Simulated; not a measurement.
# Be₂Cl₂F₂ with the probe Cl-: a probe moved round a molecule

Aim: map the energy of Be₂Cl₂F₂ with the probe Cl- over two coordinates, and find its wells, ridges and stiffness.

The runs use an electronic-structure code; RHF/def2-SVPD.

**1. The starting structure**

6 atoms, charge 0, spin multiplicity 1.

Atoms are counted from 1 here; the program's logs count them from 0.

Bond lengths: Be1–Cl2 1.840 Å, Be1–F3 1.593 Å, Be1–F6 1.593 Å, F3–Be4 1.593 Å, Be4–Cl5 1.840 Å, Be4–F6 1.593 Å. Angles: Cl2–Be1–F3 134.9°, Cl2–Be1–F6 134.8°, F3–Be1–F6 90.3°, Be1–F3–Be4 89.7°, F3–Be4–Cl5 134.8°, F3–Be4–F6 90.3°, Cl5–Be4–F6 134.9°, Be1–F6–Be4 89.7°.

Geometry (Å):

```
Be    0.7184    0.4319   -0.7482
Cl    1.8955    1.1393   -1.9727
F    -0.7721   -0.1254   -0.8141
Be   -0.7184   -0.4319    0.7482
Cl   -1.8955   -1.1392    1.9727
F     0.7722    0.1252    0.8141
```

This geometry comes from a loose relaxation at PBE in a small basis, which is not shown.

**2. The minimum at this level**

File input.yaml:

```yaml
crystal:
  periodic: [false, false, false]
  atoms:
    - { symbol: Be, position_ang: [0.718381, 0.431943, -0.748215] }
    - { symbol: Cl, position_ang: [1.895478, 1.139277, -1.972657] }
    - { symbol: F, position_ang: [-0.772125, -0.125405, -0.81409] }
    - { symbol: Be, position_ang: [-0.718403, -0.431852, 0.748244] }
    - { symbol: Cl, position_ang: [-1.895532, -1.139187, 1.972661] }
    - { symbol: F, position_ang: [0.772201, 0.125214, 0.814057] }
basis:
  gaussian: { orbitals: def2-SVPD }
hamiltonian:
  xc: hf
output:
  forces: true
relax:
  f_tol: 0.003
  max_steps: 120
```

Run with:

```
dft run input.yaml --threads 1 --pin off --max-ram 2560MiB --backend cpu --events-out ev --progress --plain --runs-dir out
```

What it wrote (excerpt; [...] marks lines left out):

```text
Warning: RAYON_NUM_THREADS=1 ignored (pool sized by the plan → 1); use --threads N
[...]
Functional definition: HF
[...]
1328 factors; integrals over basis functions are off by at most 8.7e-5 eV
[...]
mean field -31213.22960110 eV, -1147.0650307535 hartree, gradient 3.6e-5 eV, S^2 0.000000; 0 other end points of the search recorded, 0 dependent functions left out
[...]
reference -31213.22960110 eV, -1147.0650307535 hartree; 30, 30 occupied and 94, 94 virtual orbitals, 1328 factors
relax step   1: F+E_penalty+E_count = -31213.22960110 eV  Δ(F+E_penalty+E_count) = +0.000e0 eV  max|allowed force component| = 6.141e-1 eV/Å  Δτ_max = 0.0000 Å  (34 SCF iters, accepted)
[...]
relax step   4: F+E_penalty+E_count = -31213.25569035 eV  Δ(F+E_penalty+E_count) = -3.384e-4 eV  max|allowed force component| = 4.333e-3 eV/Å  Δτ_max = 0.0037 Å  (35 SCF iters, accepted)
[...]
relax step   5: F+E_penalty+E_count = -31213.25569207 eV  Δ(F+E_penalty+E_count) = -1.718e-6 eV  max|allowed force component| = 1.210e-3 eV/Å  Δτ_max = 0.0002 Å  (35 SCF iters, accepted)
1328 factors; integrals over basis functions are off by at most 8.4e-5 eV
[...]
mean field -31213.25569207 eV, -1147.0659895790 hartree, gradient 5.1e-6 eV, S^2 0.000000; 1 other end points of the search recorded, 0 dependent functions left out
[...]
reference -31213.25569207 eV, -1147.0659895790 hartree; 30, 30 occupied and 94, 94 virtual orbitals, 1328 factors
Total energy: -31213.25569207 eV, -1147.0659895790 hartree
Atom 0 at     0.716835     0.430857    -0.746109 Å, force    -0.000761    -0.000461     0.000749 eV/Å
Atom 1 at     1.898413     1.141011    -1.975929 Å, force     0.001151     0.000702    -0.001203 eV/Å
Atom 2 at    -0.753023    -0.122165    -0.794023 Å, force    -0.000238    -0.000035    -0.000253 eV/Å
Atom 3 at    -0.716837    -0.430848     0.746113 Å, force     0.000712     0.000430    -0.000813 eV/Å
Atom 4 at    -1.898401    -1.141048     1.975921 Å, force    -0.001152    -0.000685     0.001210 eV/Å
Atom 5 at     0.753013     0.122183     0.794026 Å, force     0.000288     0.000049     0.000311 eV/Å
Dipole moment:    -0.000003     0.000016     0.000007 e Å
```

It took 18 s on 1 thread of Arm Neoverse V2, shared host; peak memory 0.29 GiB.

The steps of the relaxation:

```
step  energy from step 1 (eV)  largest force component (eV/Å)
   1                   0.0000                          0.6141
   2                  -0.0214                          0.2472
   3                  -0.0258                          0.0740
   4                  -0.0261                          0.0043
   5                  -0.0261                          0.0012
```

Bonds that changed most:

```
   bond  before (Å)  after (Å)  change (Å)
 Be1–F6       1.593      1.571      -0.022
 F3–Be4       1.593      1.571      -0.022
 Be1–F3       1.593      1.571      -0.021
 Be4–F6       1.593      1.571      -0.021
Be1–Cl2       1.840      1.847      +0.008
Be4–Cl5       1.840      1.847      +0.008
```

**3. Reference: Cl− by itself**

File input.yaml:

```yaml
crystal:
  periodic: [false, false, false]
  atoms:
    - { symbol: Cl, position_ang: [0.0, 0.0, 0.0] }
total_charge: -1
basis:
  gaussian: { orbitals: def2-SVPD }
hamiltonian:
  xc: hf
```

Run with:

```
dft run input.yaml --threads 1 --pin off --max-ram 2560MiB --backend cpu --events-out ev --progress --plain --runs-dir out
```

What it wrote:

```text
Warning: RAYON_NUM_THREADS=1 ignored (pool sized by the plan → 1); use --threads N
Engine: dft, aarch64-unknown-linux-gnu
[... 1 set-up line as earlier in the session ...]
  exchange = exact_x
  correlation = 0
148 factors; integrals over basis functions are off by at most 1.5e-4 eV
mean field evaluation 1: about -12501.1619 eV, gradient 1.1e1 eV
mean field evaluation 2: about -12501.1780 eV, gradient 1.1e1 eV
mean field evaluation 4: about -12501.4301 eV, gradient 1.7e-1 eV
mean field evaluation 8: about -12501.4314 eV, gradient 7.9e-4 eV
mean field -12501.43135798 eV, -459.4191286311 hartree, gradient 2.3e-5 eV, S^2 0.000000; 0 other end points of the search recorded, 0 dependent functions left out
reference -12501.43135798 eV, -459.4191286311 hartree; 9, 9 occupied and 18, 18 virtual orbitals, 148 factors
Total energy: -12501.43135798 eV, -459.4191286311 hartree
```

Wall time 0.06 s (1 thread of Arm Neoverse V2, shared host); peak memory 0.056 GiB.

**4. Setting up the map**

The probe is moved over the plane through the molecule's long axis and the normal of its main plane (x and y are the axes of that plane, centred on the molecule).

First coordinate, x of the probe's Cl atom: 15 values from −5.95 Å. Second coordinate, z of the probe's Cl atom: 9 values from −3.40 Å.

Nothing else is relaxed (molecule and probe rigid). Energies count from molecule and probe far apart, each relaxed in its own basis (no counterpoise correction). Points are written as (first, second).

The probe Cl- moves over a plane: the plane through the molecule's long axis and the normal of its main plane. The molecule is turned into the frame of its main axes, as the inputs below show.

Below, 2 of the grid's runs; all are launched alike.

**5. The run at (−5.10 Å, −1.70 Å)**

File input.yaml:

```yaml
crystal:
  periodic: [false, false, false]
  atoms:
    - { symbol: Be, position_ang: [-1.12079, 2.0e-06, -7.0e-06] }
    - { symbol: Cl, position_ang: [-2.968194, 0.0, 1.8e-05] }
    - { symbol: F, position_ang: [2.0e-06, 1.101108, -1.2e-05] }
    - { symbol: Be, position_ang: [1.12079, -4.0e-06, -7.0e-06] }
    - { symbol: Cl, position_ang: [2.968194, 1.0e-06, 1.8e-05] }
    - { symbol: F, position_ang: [-2.0e-06, -1.101106, -1.2e-05] }
    - { symbol: Cl, position_ang: [-5.1, 0.0, -1.7] }
total_charge: -1
basis:
  gaussian: { orbitals: def2-SVPD }
hamiltonian:
  xc: hf
output:
  forces: true
```

Run with:

```
dft run input.yaml --threads 1 --pin off --max-ram 2560MiB --backend cpu --events-out ev --progress --plain --runs-dir out
```

What it wrote (excerpt; [...] marks lines left out):

```text
Warning: RAYON_NUM_THREADS=1 ignored (pool sized by the plan → 1); use --threads N
[...]
[... 1 set-up line as earlier in the session ...]
[...]
1485 factors; integrals over basis functions are off by at most 2.9e-4 eV
[...]
mean field -43713.95131395 eV, -1606.4580804072 hartree, gradient 4.4e-5 eV, S^2 0.000000; 0 other end points of the search recorded, 0 dependent functions left out
[...]
reference -43713.95131395 eV, -1606.4580804072 hartree; 39, 39 occupied and 112, 112 virtual orbitals, 1485 factors
Total energy: -43713.95131395 eV, -1606.4580804072 hartree
Atom 0 at    -1.120790     0.000002    -0.000007 Å, force    -1.382230     0.000022     0.133630 eV/Å
Atom 1 at    -2.968194     0.000000     0.000018 Å, force     2.232273     0.000004     1.189576 eV/Å
Atom 2 at     0.000002     1.101108    -0.000012 Å, force     0.646418     0.096638    -0.016058 eV/Å
Atom 3 at     1.120790    -0.000004    -0.000007 Å, force    -0.805582     0.000045    -0.043421 eV/Å
Atom 4 at     2.968194     0.000001     0.000018 Å, force     0.291248    -0.000007     0.016711 eV/Å
Atom 5 at    -0.000002    -1.101106    -0.000012 Å, force     0.646426    -0.096702    -0.016058 eV/Å
Atom 6 at    -5.100000     0.000000    -1.700000 Å, force    -1.628552    -0.000000    -1.264379 eV/Å
Dipole moment:     3.591569    -0.000004     1.155600 e Å
```

Run time: 4.2 s. Hardware: 1 thread of Arm Neoverse V2, shared host; peak memory 0.36 GiB.

That is 17 kcal/mol from the zero.

**6. The run at (0.00 Å, 2.55 Å)**

Changes to input.yaml since step 5:

```diff
@@ -9,3 +9,3 @@
     - { symbol: F, position_ang: [-2.0e-06, -1.101106, -1.2e-05] }
-    - { symbol: Cl, position_ang: [-5.1, 0.0, -1.7] }
+    - { symbol: Cl, position_ang: [0.0, 0.0, 2.55] }
 total_charge: -1
```

Run with:

```
dft run input.yaml --threads 1 --pin off --max-ram 2560MiB --backend cpu --events-out ev --progress --plain --runs-dir out
```

What it wrote (excerpt; [...] marks lines left out):

```text
Warning: RAYON_NUM_THREADS=1 ignored (pool sized by the plan → 1); use --threads N
[...]
[... 1 set-up line as earlier in the session ...]
[...]
1485 factors; integrals over basis functions are off by at most 1.7e-4 eV
[...]
mean field -43715.72765006 eV, -1606.5233595553 hartree, gradient 4.6e-5 eV, S^2 0.000000; 0 other end points of the search recorded, 0 dependent functions left out
[...]
reference -43715.72765006 eV, -1606.5233595553 hartree; 39, 39 occupied and 112, 112 virtual orbitals, 1485 factors
Total energy: -43715.72765006 eV, -1606.5233595553 hartree
Atom 0 at    -1.120790     0.000002    -0.000007 Å, force     1.170722    -0.000012     2.059705 eV/Å
Atom 1 at    -2.968194     0.000000     0.000018 Å, force    -0.762274     0.000004    -0.492766 eV/Å
Atom 2 at     0.000002     1.101108    -0.000012 Å, force    -0.000002     0.660468    -1.815818 eV/Å
Atom 3 at     1.120790    -0.000004    -0.000007 Å, force    -1.170722     0.000012     2.059705 eV/Å
Atom 4 at     2.968194     0.000001     0.000018 Å, force     0.762274    -0.000004    -0.492766 eV/Å
Atom 5 at    -0.000002    -1.101106    -0.000012 Å, force     0.000002    -0.660468    -1.815818 eV/Å
Atom 6 at     0.000000     0.000000     2.550000 Å, force    -0.000000    -0.000000     0.497759 eV/Å
Dipole moment:    -0.000000    -0.000000    -1.421376 e Å
```

It took 4.9 s on 1 thread of Arm Neoverse V2, shared host; peak memory 0.38 GiB.

That is −24 kcal/mol from the zero.

**7. Energy over the grid**

28 points were computed, 74 more follow by symmetry, and 33 have no value (skipped by design, atoms too close, or no result). Energies in kcal/mol, from molecule and probe far apart, each relaxed in its own basis (no counterpoise correction):

```tsv
z of the probe's Cl atom (Å) ↓, x of the probe's Cl atom (Å) →	−5.95	−5.10	−4.25	−3.40	−2.55	−1.70	−0.85	0.00	0.85	1.70	2.55	3.40	4.25	5.10	5.95
3.40	1	1	0	−1	−5	−13	−18	−19	−18	−13	−5	−1	0	1	1
2.55	1	4	12	24	18	−9	−24	−24	−24	−9	18	24	12	4	1
1.70	3	17	93	238	262	99	56	79	56	99	262	238	93	17	3
0.85	6	57	–	–	–	–	–	–	–	–	–	–	–	57	6
0.00	8	89	–	–	–	–	–	–	–	–	–	–	–	89	8
−0.85	6	57	–	–	–	–	–	–	–	–	–	–	–	57	6
−1.70	3	17	93	238	262	99	56	79	56	99	262	238	93	17	3
−2.55	1	4	12	24	18	−9	−24	−24	−24	−9	18	24	12	4	1
−3.40	1	1	0	−1	−5	−13	−18	−19	−18	−13	−5	−1	0	1	1
```

Geometry at the lowest point:

```xyz
7

Be   -1.121    0.000    0.000
Cl   -2.968    0.000    0.000
F     0.000    1.101    0.000
Be    1.121    0.000    0.000
Cl    2.968    0.000    0.000
F     0.000   -1.101    0.000
Cl    0.000    0.000   -2.550
```

On the same grid, largest force on an atom (eV/Å):

```csv
"z of the probe's Cl atom (Å) ↓, x of the probe's Cl atom (Å) →",−5.95,−5.10,−4.25,−3.40,−2.55,−1.70,−0.85,0.00,0.85,1.70,2.55,3.40,4.25,5.10,5.95
3.40,0.7,0.9,1.0,1.1,1.2,1.4,1.5,1.4,1.5,1.4,1.2,1.1,1.0,0.9,0.7
2.55,0.9,1.1,2.0,3.9,4.4,2.9,2.8,2.4,2.8,2.9,4.4,3.9,2.0,1.1,0.9
1.70,1.1,2.5,10.9,21.0,24.9,15.8,13.4,15.3,13.4,15.8,24.9,21.0,10.9,2.5,1.1
0.85,1.2,7.0,–,–,–,–,–,–,–,–,–,–,–,7.0,1.2
0.00,1.4,10.8,–,–,–,–,–,–,–,–,–,–,–,10.8,1.4
−0.85,1.2,7.0,–,–,–,–,–,–,–,–,–,–,–,7.0,1.2
−1.70,1.1,2.5,10.9,21.0,24.9,15.8,13.4,15.3,13.4,15.8,24.9,21.0,10.9,2.5,1.1
−2.55,0.9,1.1,2.0,3.9,4.4,2.9,2.8,2.4,2.8,2.9,4.4,3.9,2.0,1.1,0.9
−3.40,0.7,0.9,1.0,1.1,1.2,1.4,1.5,1.4,1.5,1.4,1.2,1.1,1.0,0.9,0.7
```

On the same grid, charge on the probe (e):

| z of the probe's Cl atom (Å) ↓, x of the probe's Cl atom (Å) → | −5.95 | −5.10 | −4.25 | −3.40 | −2.55 | −1.70 | −0.85 | 0.00 | 0.85 | 1.70 | 2.55 | 3.40 | 4.25 | 5.10 | 5.95 |
| --- | --- | --- | --- | --- | --- | --- | --- | --- | --- | --- | --- | --- | --- | --- | --- |
| 3.40 | −1.00 | −1.01 | −1.00 | −0.99 | −0.97 | −0.97 | −0.97 | −0.97 | −0.97 | −0.97 | −0.97 | −0.99 | −1.00 | −1.01 | −1.00 |
| 2.55 | −1.01 | −1.01 | −1.00 | −0.96 | −0.94 | −0.94 | −0.96 | −0.98 | −0.96 | −0.94 | −0.94 | −0.96 | −1.00 | −1.01 | −1.01 |
| 1.70 | −1.01 | −1.00 | −0.92 | −0.14 | −0.74 | −0.80 | −0.78 | −0.90 | −0.78 | −0.80 | −0.74 | −0.14 | −0.92 | −1.00 | −1.01 |
| 0.85 | −1.01 | −1.02 | – | – | – | – | – | – | – | – | – | – | – | −1.02 | −1.01 |
| 0.00 | −1.01 | −1.04 | – | – | – | – | – | – | – | – | – | – | – | −1.04 | −1.01 |
| −0.85 | −1.01 | −1.02 | – | – | – | – | – | – | – | – | – | – | – | −1.02 | −1.01 |
| −1.70 | −1.01 | −1.00 | −0.92 | −0.14 | −0.74 | −0.80 | −0.78 | −0.90 | −0.78 | −0.80 | −0.74 | −0.14 | −0.92 | −1.00 | −1.01 |
| −2.55 | −1.01 | −1.01 | −1.00 | −0.96 | −0.94 | −0.94 | −0.96 | −0.98 | −0.96 | −0.94 | −0.94 | −0.96 | −1.00 | −1.01 | −1.01 |
| −3.40 | −1.00 | −1.01 | −1.00 | −0.99 | −0.97 | −0.97 | −0.97 | −0.97 | −0.97 | −0.97 | −0.97 | −0.99 | −1.00 | −1.01 | −1.00 |

**8. Outcome**

```
                                            quantity                                                                                 value
                                        lowest point                      (0.00 Å, −2.55 Å) [nearest 2 Be and 2 F at 2.78 Å], −24 kcal/mol
highest computed point (blank points may lie higher)                                     (−2.55 Å, −1.70 Å), 286 kcal/mol above the lowest
                     largest force on an atom (eV/Å)      0.7 at (−5.95 Å, −3.40 Å) to 24.9 at (−2.55 Å, −1.70 Å); 2.4 at the lowest point
                             charge on the probe (e)  −1.04 at (−5.10 Å, 0.00 Å) to −0.14 at (−3.40 Å, −1.70 Å); −0.98 at the lowest point
                             time for the whole task                                                      3.8 min on 1 thread, shared host
```

**Reading.** The lowest computed point is at (0.00 Å, −2.55 Å) [nearest 2 Be and 2 F at 2.78 Å], −24 kcal/mol from molecule and probe far apart, each relaxed in its own basis (no counterpoise correction). The grid is coarse, so the true minimum lies between grid points and may sit elsewhere than the lowest one. The highest computed point, (−2.55 Å, −1.70 Å) [nearest 1 Cl at 1.75 Å], lies 286 kcal/mol above the lowest. Between some neighbouring points the energy changes steeply; a change of electronic state there was not ruled out. Without a counterpoise correction the wells come out somewhat too deep.
